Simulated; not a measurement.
# Mg2Sn: how the settings move a single-point run

How sensitive is a single-point run of Mg2Sn to its settings? A reference run comes first, then six runs with altered input.

Program: an electronic-structure code. Level of theory: reference: DFT, PBE, plane waves, PAW. These are calculated values, not measurements.

2 further runs of the same task are left out: 1 for a known fault of the program, 1 that didn't finish. Runs told in other sessions of the task aren't counted.

### Step 1. The structure to begin with

The structure is cubic, space group Fm-3m (No. 225). The conventional cell has a = 6.760 Å, b = 6.760 Å, c = 6.760 Å, α = 90.00°, β = 90.00°, γ = 90.00°. Sn (site symmetry m-3m) has 8 Mg at 2.93 Å in its first shell of neighbours. Mg (site symmetry -43m) is surrounded by 4 Sn at 2.93 Å.

Structure file:

```
CELL_PARAMETERS angstrom
0.00000 3.37994 3.37994
3.37994 0.00000 3.37994
3.37994 3.37994 0.00000
ATOMIC_POSITIONS crystal
Sn 0.00000 0.00000 0.00000
Mg 0.25000 0.25000 0.25000
Mg 0.75000 0.75000 0.75000
```

### Step 2. The reference run

input.yaml

```yaml
crystal:
  lattice:
    - [0.0, 3.3799352825, 3.3799352825]
    - [3.3799352825, 0.0, 3.3799352825]
    - [3.3799352825, 3.3799352825, 0.0]
  atoms:
    - { symbol: Sn, position: [0.0, 0.0, 0.0] }
    - { symbol: Mg, position: [0.25, 0.25, 0.25] }
    - { symbol: Mg, position: [0.75, 0.75, 0.75] }
kpoints:
  mp_grid: { grid: [4, 4, 4] }
hamiltonian:
  xc: pbe
scf:
  occupations: { method: fermi_dirac, width: 0.02 }
  n_extra_bands: 4
output:
  forces: true
  stress: true
  eigenvalues: true
```

The run is started by

```bash
$ dft run input.yaml --threads 4 --pin off --max-ram 3686MiB --backend cpu --events-out ev --progress --plain --runs-dir out
```

From the output:

```text
[...]
Basis set: ecut = 420 eV, 1459 PW (Γ), exchange–correlation on 64×64×64 points (8 copies of the dense FFT grid, shifted against one another)
[...]
k-points: 8 of 64
[...]
SCF iter   1: F=—  HF=-9872.209217 eV  |F-HF|=—  |Δ(HF+E_count)|=         —  Δρ=2.48e-3  dr2=1.21e-2  ethr=1.77e-3  ⟨swp⟩=6.1  Hψ=859  notcnv=0
preconditioner: auto → none  [insulator: Δε(μ)=0.215 eV  Ē_g=6.680 eV  σ=0.020 eV  W_gap=0.99  n_scr=14 (ndim 8)  ℏωp=12.0 eV  f_vac=0.042  D(μ)=0.04/eV (n_scr^D=0)  ε∞_Penn≈4.2]
SCF iter   2: F=—  HF=-9872.204742 eV  |F-HF|=—  |Δ(HF+E_count)|=   4.48e-3  Δρ=7.89e-4  dr2=4.74e-4  ethr=3.57e-5  ⟨swp⟩=3.0  Hψ=319  notcnv=0
[...]
SCF iter   5: F=-9872.204759 eV  HF=-9872.204759 eV  |F-HF|=4.87e-8  |Δ(HF+E_count)|=   5.03e-7  Δρ=9.40e-6  dr2=5.93e-8  ethr=8.85e-9  ⟨swp⟩=2.0  Hψ=241  notcnv=0
SCF iter   6: F=-9872.204759 eV  HF=-9872.204759 eV  |F-HF|=1.54e-9  |Δ(HF+E_count)|=   1.49e-8  Δρ=1.50e-6  dr2=1.40e-9  ethr=1.74e-10  ⟨swp⟩=3.2  Hψ=673  notcnv=0
[...]
SCF converged after 6 iterations
Free energy (F): -9872.204759 eV
[...]
E sigma→0 (E₀):  -9872.204587 eV
[...]
Fermi energy:    6.979052 eV
[...]
  P = ⅓ Tr σ = 1.1720 GPa (11.720 kbar)
[...]
```

Run time: 0.65 s. Hardware: 4 threads of Arm Neoverse N1, shared host; peak memory 0.32 GiB.

### Step 3. Variant: preconditioner none

input.yaml, as its differences from that of step 2:

```diff
@@ -16,2 +16,3 @@
   n_extra_bands: 4
+  mixing: { preconditioner: none }
 output:
```

The run is started by

```bash
$ dft run input.yaml --threads 4 --pin off --max-ram 3686MiB --backend cpu --events-out ev --progress --plain --runs-dir out
```

Log:

```text
Warning: RAYON_NUM_THREADS=4 ignored (pool sized by the plan → 4); use --threads N
scf.n_extra_bands = 4 over 17 filled bands (N_el = 34.0): the run solves 21 bands
Engine: dft, aarch64-unknown-linux-gnu
Pseudopotentials: kind: paw
Pseudopotential: Sn, paw, valence charge 14, recommended cutoff 420 eV (normal), Sn.paw
Pseudopotential: Mg, paw, valence charge 10, recommended cutoff 420 eV (normal), Mg.paw
Functional definition: PBE
  parameter kappa = 0.804
  parameter beta = 0.06672455060314922
  exchange = pbe_x(kappa = kappa, mu = beta*pi^2/3)
  correlation = pbe_c(beta = beta)
Crystal: 3 atoms, lattice volume = 77.225 Å³
Basis set: ecut = 420 eV, 1459 PW (Γ), exchange–correlation on 64×64×64 points (8 copies of the dense FFT grid, shifted against one another)
Bands: 21, of which v1, the nominal top of the filled ones, is band 17 counted from 1 (16 counted from 0)
Symmetry: 48 space group operations
Space group: Fm-3m (ITA 225), of the structure as read, at distance tolerance 4.3e-5 Å
k-points: 8 of 64
Non-local potential: Sn, projectors of the file, l = 0: 2, l = 1: 2, l = 2: 2, l = 3: 2
Non-local potential: Mg, projectors of the file, l = 0: 3, l = 1: 2, l = 2: 1
PAW form: soft (Blöchl's): semilocal exchange-correlation on the pseudo side does not see the compensation charge
PAW one-centre angular grid: Sn, 590 points (default); XC on 64 Gauss nodes
PAW one-centre angular grid: Mg, 110 points (default); XC on 64 Gauss nodes
Initial density: superposition of atomic densities (neutral atoms: chi_scale 0, normalization atom), corrected by the library's trained network
Initial wavefunctions: pseudopotential atomic-orbital guess
Functional: x = pbe(κ = 0.804, μ = 0.2195149727645171), c = pbe(β = 0.06672455060314922)
SCF iter   1: F=—  HF=-9872.209217 eV  |F-HF|=—  |Δ(HF+E_count)|=         —  Δρ=2.48e-3  dr2=1.21e-2  ethr=1.77e-3  ⟨swp⟩=6.1  Hψ=859  notcnv=0
SCF iter   2: F=—  HF=-9872.204742 eV  |F-HF|=—  |Δ(HF+E_count)|=   4.48e-3  Δρ=7.89e-4  dr2=4.74e-4  ethr=3.57e-5  ⟨swp⟩=3.0  Hψ=319  notcnv=0
SCF iter   3: F=—  HF=-9872.204735 eV  |F-HF|=—  |Δ(HF+E_count)|=   6.82e-6  Δρ=3.77e-4  dr2=7.43e-5  ethr=1.39e-6  ⟨swp⟩=2.0  Hψ=212  notcnv=0
SCF iter   4: F=—  HF=-9872.204759 eV  |F-HF|=—  |Δ(HF+E_count)|=   2.35e-5  Δρ=6.65e-5  dr2=3.01e-6  ethr=2.19e-7  ⟨swp⟩=2.0  Hψ=197  notcnv=0
iter 5 did not close the SCF: its close was put off for the readings that it lacked (scf_convergence_deferred on its scf_iter line)
SCF iter   5: F=-9872.204759 eV  HF=-9872.204759 eV  |F-HF|=4.87e-8  |Δ(HF+E_count)|=   5.03e-7  Δρ=9.40e-6  dr2=5.93e-8  ethr=8.85e-9  ⟨swp⟩=2.0  Hψ=241  notcnv=0
SCF iter   6: F=-9872.204759 eV  HF=-9872.204759 eV  |F-HF|=1.54e-9  |Δ(HF+E_count)|=   1.49e-8  Δρ=1.50e-6  dr2=1.40e-9  ethr=1.74e-10  ⟨swp⟩=3.2  Hψ=673  notcnv=0
SCF 1 converged in 6 iterations: F = -9872.204759 eV  dr2 = 1.40e-9
SCF converged after 6 iterations
Free energy (F): -9872.204759 eV
Harris-Foulkes:  -9872.204759 eV  (|F-HF|=1.54e-9)
Internal energy: -9872.204415 eV  (E = F + TS)
E sigma→0 (E₀):  -9872.204587 eV
Entropy (-TS):   -0.000344 eV (-0.115 meV/atom)
Fermi energy:    6.979052 eV
--- Per-component energies (eV) ---
  E_band       = -825.783620
  E_kinetic    = 339.402006
  E_local      = -4387.902287  (includes V_loc(G=0)·N_el)
  E_nonlocal   = 159.124178
  E_hartree    = 1825.123666
  E_xc         = -439.696658
  E_vxc        = -170.136007  (∫ρ·V_xc dr)
  E_paw        = -4724.041980  (= ΣΔE_a)
  E_vpaw       = -416.520017  (= ΣTr[D̂ρ^β])
  E_aug_tail   = -0.000010  (compensation charges beyond the density's cutoff)
  E_ewald      = -2644.213330
  E_smearing   = -0.000344  (= −TS)
  E_closure    = 0.000000  (closes the sum)
  Σ components = -9872.204759   (vs F -9872.204759, Δ=0.00e0)
--- Forces (eV/Å), atoms counted from 1 ---
  atom   1  Sn    -0.00000000     0.00000000     0.00000000
  atom   2  Mg    -0.00000000    -0.00000000    -0.00000000
  atom   3  Mg    -0.00000000     0.00000000    -0.00000000
  max |Σ_I F_I| component: 2.04e-16 eV/Å
--- Stress (GPa, compression-positive) ---
        1.171991      -0.000000       0.000000
       -0.000000       1.171991      -0.000000
        0.000000      -0.000000       1.171991
  P = ⅓ Tr σ = 1.1720 GPa (11.720 kbar)
--- Band table (eV; the first three rows and the last of 8) ---
  k-point 0: bands = ["-69.4812", "-69.4800", "-36.2377", "-36.2377", "-36.2377", "-36.2307", "-36.2307", "-36.2307", "-13.9004", "-13.9004", "-13.9004", "-13.8635", "-13.8635", "-2.0505", "7.0586", "7.0586", "7.0586", "8.4907", "9.2002", "9.2002", "9.2002"]
  k-point 1: bands = ["-69.4810", "-69.4802", "-36.2367", "-36.2367", "-36.2367", "-36.2318", "-36.2317", "-36.2317", "-13.9003", "-13.8988", "-13.8988", "-13.8632", "-13.8632", "-1.5627", "4.1236", "6.5421", "6.5421", "8.1263", "9.6867", "9.6867", "11.5542"]
  k-point 2: bands = ["-69.4806", "-69.4806", "-36.2344", "-36.2342", "-36.2342", "-36.2342", "-36.2342", "-36.2342", "-13.9002", "-13.8973", "-13.8973", "-13.8629", "-13.8629", "-0.7802", "2.2401", "6.2265", "6.2265", "7.7249", "9.2659", "9.2659", "11.0077"]
  k-point 7: bands = ["-69.4806", "-69.4806", "-36.2390", "-36.2388", "-36.2342", "-36.2342", "-36.2297", "-36.2296", "-13.8991", "-13.8991", "-13.8939", "-13.8643", "-13.8617", "-0.2340", "3.2680", "3.2680", "4.3578", "9.7118", "10.0247", "10.0247", "10.3250"]
```

Run time: 0.64 s. Hardware: 4 threads of Arm Neoverse N1, shared host; peak memory 0.31 GiB.

Energy and cycle count are those of the reference, so the change (mixing) left the result and the number of cycles as they were.

### Step 4. Changing settings: occupations.method methfessel_paxton, occupations.width 0.001

input.yaml, as its differences from that of step 2:

```diff
@@ -14,3 +14,3 @@
 scf:
-  occupations: { method: fermi_dirac, width: 0.02 }
+  occupations: { method: methfessel_paxton, width: 0.001 }
   n_extra_bands: 4
```

The run is started by

```bash
$ dft run input.yaml --threads 4 --pin off --max-ram 3686MiB --backend cpu --events-out ev --progress --plain --runs-dir out
```

Log:

```text
Warning: RAYON_NUM_THREADS=4 ignored (pool sized by the plan → 4); use --threads N
scf.n_extra_bands = 4 over 17 filled bands (N_el = 34.0): the run solves 21 bands
Engine: dft, aarch64-unknown-linux-gnu
Pseudopotentials: kind: paw
Pseudopotential: Sn, paw, valence charge 14, recommended cutoff 420 eV (normal), Sn.paw
Pseudopotential: Mg, paw, valence charge 10, recommended cutoff 420 eV (normal), Mg.paw
Functional definition: PBE
  parameter kappa = 0.804
  parameter beta = 0.06672455060314922
  exchange = pbe_x(kappa = kappa, mu = beta*pi^2/3)
  correlation = pbe_c(beta = beta)
Crystal: 3 atoms, lattice volume = 77.225 Å³
Basis set: ecut = 420 eV, 1459 PW (Γ), exchange–correlation on 64×64×64 points (8 copies of the dense FFT grid, shifted against one another)
Bands: 21, of which v1, the nominal top of the filled ones, is band 17 counted from 1 (16 counted from 0)
Symmetry: 48 space group operations
Space group: Fm-3m (ITA 225), of the structure as read, at distance tolerance 4.3e-5 Å
k-points: 8 of 64
Non-local potential: Sn, projectors of the file, l = 0: 2, l = 1: 2, l = 2: 2, l = 3: 2
Non-local potential: Mg, projectors of the file, l = 0: 3, l = 1: 2, l = 2: 1
PAW form: soft (Blöchl's): semilocal exchange-correlation on the pseudo side does not see the compensation charge
PAW one-centre angular grid: Sn, 590 points (default); XC on 64 Gauss nodes
PAW one-centre angular grid: Mg, 110 points (default); XC on 64 Gauss nodes
Initial density: superposition of atomic densities (neutral atoms: chi_scale 0, normalization atom), corrected by the library's trained network
Initial wavefunctions: pseudopotential atomic-orbital guess
Functional: x = pbe(κ = 0.804, μ = 0.2195149727645171), c = pbe(β = 0.06672455060314922)
SCF iter   1: F=—  HF=-9872.209200 eV  |F-HF|=—  |Δ(HF+E_count)|=         —  Δρ=2.49e-3  dr2=1.22e-2  ethr=1.77e-3  ⟨swp⟩=6.2  Hψ=864  notcnv=0
preconditioner: auto → none  [insulator: Δε(μ)=0.215 eV  Ē_g=6.680 eV  σ=0.001 eV  W_gap=1.00  n_scr=14 (ndim 8)  ℏωp=12.0 eV  f_vac=0.042  D(μ)=0.00/eV (n_scr^D=0)  ε∞_Penn≈4.2]
SCF iter   2: F=—  HF=-9872.204676 eV  |F-HF|=—  |Δ(HF+E_count)|=   4.52e-3  S|Δr|=    0.00e0  Δρ=8.00e-4  dr2=4.99e-4  ethr=3.59e-5  ⟨swp⟩=3.0  Hψ=321  notcnv=0  defer=3
SCF iter   3: F=—  HF=-9872.204663 eV  |F-HF|=—  |Δ(HF+E_count)|=   1.30e-5  S|Δr|=    0.00e0  Δρ=3.74e-4  dr2=7.18e-5  ethr=1.47e-6  ⟨swp⟩=2.1  Hψ=267  notcnv=0  defer=3
SCF iter   4: F=—  HF=-9872.204688 eV  |F-HF|=—  |Δ(HF+E_count)|=   2.51e-5  S|Δr|=    0.00e0  Δρ=6.49e-5  dr2=2.36e-6  ethr=2.11e-7  ⟨swp⟩=3.0  Hψ=242  notcnv=0  defer=3
SCF iter   5: F=-9872.204689 eV  HF=-9872.204689 eV  |F-HF|=7.09e-9  |Δ(HF+E_count)|=   7.98e-7  S|Δr|=    0.00e0  Δρ=6.68e-6  dr2=2.47e-8  ethr=2.94e-10  ⟨swp⟩=3.9  Hψ=765  notcnv=0
SCF 1 converged in 5 iterations: F = -9872.204689 eV  dr2 = 2.47e-8
SCF converged after 5 iterations
Stability not checked: this state was not tested for a lower state beside it, because cold or Methfessel-Paxton smearing, or corrected tetrahedra, fill the levels in a way that the test cannot read (fill_not_monotonic; see scf.lower_state_search)
Free energy (F): -9872.204689 eV
Harris-Foulkes:  -9872.204689 eV  (|F-HF|=7.09e-9)
Internal energy: -9872.204689 eV  (E = F + TS)
E sigma→0 (E₀):  -9872.204689 eV
Fermi energy:    6.978872 eV
Step filling:    the computed levels leave a gap of 0.1583 eV = 158.3 smearing widths at the electron count; against every level under it full and every level over it empty, smearing changes F+E_penalty+E_count by +0.00e0 meV and its σ→0 estimate by +0.00e0 meV
--- Per-component energies (eV) ---
  E_band       = -825.774052
  E_kinetic    = 339.398629
  E_local      = -4387.904164  (includes V_loc(G=0)·N_el)
  E_nonlocal   = 159.127288
  E_hartree    = 1825.122936
  E_xc         = -439.696353
  E_vxc        = -170.135391  (∫ρ·V_xc dr)
  E_paw        = -4724.039686  (= ΣΔE_a)
  E_vpaw       = -416.515298  (= ΣTr[D̂ρ^β])
  E_aug_tail   = -0.000010  (compensation charges beyond the density's cutoff)
  E_ewald      = -2644.213330
  E_smearing   = -0.000000  (= −TS)
  E_closure    = 0.000000  (closes the sum)
  Σ components = -9872.204689   (vs F -9872.204689, Δ=0.00e0)
--- Forces (eV/Å), atoms counted from 1 ---
  atom   1  Sn    -0.00000000     0.00000000     0.00000000
  atom   2  Mg     0.00000000    -0.00000000    -0.00000000
  atom   3  Mg    -0.00000000     0.00000000    -0.00000000
  max |Σ_I F_I| component: 5.55e-17 eV/Å
--- Stress (GPa, compression-positive) ---
        1.177941      -0.000000       0.000000
       -0.000000       1.177941      -0.000000
       -0.000000       0.000000       1.177941
  P = ⅓ Tr σ = 1.1779 GPa (11.779 kbar)
--- Band table (eV; the first three rows and the last of 8) ---
  k-point 0: bands = ["-69.4795", "-69.4783", "-36.2360", "-36.2360", "-36.2360", "-36.2289", "-36.2289", "-36.2289", "-13.9019", "-13.9019", "-13.9019", "-13.8650", "-13.8650", "-2.0510", "7.0580", "7.0580", "7.0580", "8.4903", "9.2003", "9.2003", "9.2003"]
  k-point 1: bands = ["-69.4793", "-69.4785", "-36.2350", "-36.2350", "-36.2350", "-36.2301", "-36.2300", "-36.2300", "-13.9018", "-13.9003", "-13.9003", "-13.8647", "-13.8647", "-1.5632", "4.1233", "6.5416", "6.5416", "8.1262", "9.6868", "9.6868", "11.5540"]
  k-point 2: bands = ["-69.4789", "-69.4789", "-36.2327", "-36.2325", "-36.2325", "-36.2325", "-36.2325", "-36.2325", "-13.9017", "-13.8988", "-13.8988", "-13.8644", "-13.8644", "-0.7809", "2.2400", "6.2261", "6.2261", "7.7248", "9.2659", "9.2659", "11.0080"]
  k-point 7: bands = ["-69.4789", "-69.4789", "-36.2373", "-36.2371", "-36.2325", "-36.2325", "-36.2280", "-36.2279", "-13.9005", "-13.9005", "-13.8953", "-13.8658", "-13.8632", "-0.2349", "3.2679", "3.2679", "4.3576", "9.7116", "10.0247", "10.0247", "10.3250"]
```

Wall time 0.65 s (4 threads of Arm Neoverse N1, shared host); peak memory 0.31 GiB.

Cost: 5 SCF cycles against 6.

### Step 5. Changing settings: ecutwfc 900

input.yaml, as its differences from that of step 2:

```diff
@@ -20 +20,3 @@
   eigenvalues: true
+basis:
+  ecutwfc: 900
```

The run is started by

```bash
$ dft run input.yaml --threads 4 --pin off --max-ram 3686MiB --backend cpu --events-out ev --progress --plain --runs-dir out
```

Log:

```text
Warning: RAYON_NUM_THREADS=4 ignored (pool sized by the plan → 4); use --threads N
scf.n_extra_bands = 4 over 17 filled bands (N_el = 34.0): the run solves 21 bands
Engine: dft, aarch64-unknown-linux-gnu
Pseudopotentials: kind: paw
Pseudopotential: Sn, paw, valence charge 14, recommended cutoff 420 eV (normal), Sn.paw
Pseudopotential: Mg, paw, valence charge 10, recommended cutoff 420 eV (normal), Mg.paw
Functional definition: PBE
  parameter kappa = 0.804
  parameter beta = 0.06672455060314922
  exchange = pbe_x(kappa = kappa, mu = beta*pi^2/3)
  correlation = pbe_c(beta = beta)
Crystal: 3 atoms, lattice volume = 77.225 Å³
Basis set: ecut = 900 eV, 4693 PW (Γ), exchange–correlation on 96×96×96 points (8 copies of the dense FFT grid, shifted against one another)
Bands: 21, of which v1, the nominal top of the filled ones, is band 17 counted from 1 (16 counted from 0)
Symmetry: 48 space group operations
Space group: Fm-3m (ITA 225), of the structure as read, at distance tolerance 4.3e-5 Å
k-points: 8 of 64
Non-local potential: Sn, projectors of the file, l = 0: 2, l = 1: 2, l = 2: 2, l = 3: 2
Non-local potential: Mg, projectors of the file, l = 0: 3, l = 1: 2, l = 2: 1
PAW form: soft (Blöchl's): semilocal exchange-correlation on the pseudo side does not see the compensation charge
PAW one-centre angular grid: Sn, 590 points (default); XC on 64 Gauss nodes
PAW one-centre angular grid: Mg, 110 points (default); XC on 64 Gauss nodes
Initial density: superposition of atomic densities (neutral atoms: chi_scale 0, normalization atom), corrected by the library's trained network
Initial wavefunctions: pseudopotential atomic-orbital guess
Functional: x = pbe(κ = 0.804, μ = 0.2195149727645171), c = pbe(β = 0.06672455060314922)
SCF iter   1: F=—  HF=-9872.210431 eV  |F-HF|=—  |Δ(HF+E_count)|=         —  Δρ=2.50e-3  dr2=1.22e-2  ethr=1.77e-3  ⟨swp⟩=6.2  Hψ=928  notcnv=0
preconditioner: auto → none  [insulator: Δε(μ)=0.214 eV  Ē_g=6.680 eV  σ=0.020 eV  W_gap=0.99  n_scr=14 (ndim 8)  ℏωp=12.0 eV  f_vac=0.042  D(μ)=0.04/eV (n_scr^D=0)  ε∞_Penn≈4.2]
SCF iter   2: F=—  HF=-9872.206118 eV  |F-HF|=—  |Δ(HF+E_count)|=   4.31e-3  Δρ=7.96e-4  dr2=4.72e-4  ethr=3.59e-5  ⟨swp⟩=3.0  Hψ=319  notcnv=0
SCF iter   3: F=—  HF=-9872.206100 eV  |F-HF|=—  |Δ(HF+E_count)|=   1.79e-5  Δρ=3.90e-4  dr2=8.01e-5  ethr=1.39e-6  ⟨swp⟩=2.0  Hψ=222  notcnv=0
SCF iter   4: F=—  HF=-9872.206098 eV  |F-HF|=—  |Δ(HF+E_count)|=   2.47e-6  Δρ=6.97e-5  dr2=3.01e-6  ethr=2.36e-7  ⟨swp⟩=2.0  Hψ=197  notcnv=0
iter 5 did not close the SCF: its close was put off for the readings that it lacked (scf_convergence_deferred on its scf_iter line)
SCF iter   5: F=-9872.206098 eV  HF=-9872.206098 eV  |F-HF|=1.74e-8  |Δ(HF+E_count)|=   6.62e-7  Δρ=7.49e-6  dr2=3.56e-8  ethr=8.84e-9  ⟨swp⟩=2.0  Hψ=241  notcnv=0
SCF iter   6: F=-9872.206098 eV  HF=-9872.206098 eV  |F-HF|=1.84e-9  |Δ(HF+E_count)|=   2.16e-9  Δρ=1.36e-6  dr2=8.43e-10  ethr=1.05e-10  ⟨swp⟩=4.0  Hψ=788  notcnv=0
SCF 1 converged in 6 iterations: F = -9872.206098 eV  dr2 = 8.43e-10
SCF converged after 6 iterations
Free energy (F): -9872.206098 eV
Harris-Foulkes:  -9872.206098 eV  (|F-HF|=1.84e-9)
Internal energy: -9872.205754 eV  (E = F + TS)
E sigma→0 (E₀):  -9872.205926 eV
Entropy (-TS):   -0.000344 eV (-0.115 meV/atom)
Fermi energy:    6.978912 eV
--- Per-component energies (eV) ---
  E_band       = -825.807352
  E_kinetic    = 339.439817
  E_local      = -4387.924570  (includes V_loc(G=0)·N_el)
  E_nonlocal   = 159.123353
  E_hartree    = 1825.131134
  E_xc         = -439.702213
  E_vxc        = -170.141673  (∫ρ·V_xc dr)
  E_paw        = -4724.059946  (= ΣΔE_a)
  E_vpaw       = -416.567029  (= ΣTr[D̂ρ^β])
  E_aug_tail   = -0.000000  (compensation charges beyond the density's cutoff)
  E_ewald      = -2644.213330
  E_smearing   = -0.000344  (= −TS)
  E_closure    = 0.000000  (closes the sum)
  Σ components = -9872.206098   (vs F -9872.206098, Δ=0.00e0)
--- Forces (eV/Å), atoms counted from 1 ---
  atom   1  Sn    -0.00000000     0.00000000    -0.00000000
  atom   2  Mg     0.00000000     0.00000000     0.00000000
  atom   3  Mg     0.00000000     0.00000000    -0.00000000
  max |Σ_I F_I| component: 7.40e-17 eV/Å
--- Stress (GPa, compression-positive) ---
        1.169931       0.000000      -0.000000
       -0.000000       1.169931      -0.000000
        0.000000       0.000000       1.169931
  P = ⅓ Tr σ = 1.1699 GPa (11.699 kbar)
--- Band table (eV; the first three rows and the last of 8) ---
  k-point 0: bands = ["-69.4820", "-69.4808", "-36.2386", "-36.2386", "-36.2386", "-36.2316", "-36.2316", "-36.2316", "-13.9013", "-13.9013", "-13.9013", "-13.8644", "-13.8644", "-2.0506", "7.0585", "7.0585", "7.0585", "8.4908", "9.1999", "9.1999", "9.1999"]
  k-point 1: bands = ["-69.4818", "-69.4809", "-36.2376", "-36.2376", "-36.2376", "-36.2327", "-36.2326", "-36.2326", "-13.9012", "-13.8997", "-13.8997", "-13.8642", "-13.8642", "-1.5627", "4.1235", "6.5419", "6.5419", "8.1261", "9.6864", "9.6864", "11.5539"]
  k-point 2: bands = ["-69.4814", "-69.4814", "-36.2353", "-36.2351", "-36.2351", "-36.2351", "-36.2351", "-36.2351", "-13.9011", "-13.8982", "-13.8982", "-13.8638", "-13.8638", "-0.7802", "2.2400", "6.2263", "6.2263", "7.7248", "9.2656", "9.2656", "11.0069"]
  k-point 7: bands = ["-69.4814", "-69.4814", "-36.2399", "-36.2397", "-36.2351", "-36.2351", "-36.2306", "-36.2305", "-13.9000", "-13.9000", "-13.8948", "-13.8653", "-13.8626", "-0.2340", "3.2679", "3.2679", "4.3577", "9.7116", "10.0243", "10.0243", "10.3247"]
```

Wall time 1.2 s (4 threads of Arm Neoverse N1, shared host); peak memory 0.47 GiB.

Changing the cutoff hardly moves the energy: -0.4 meV/atom.

(Continued in part 2 of 2.)
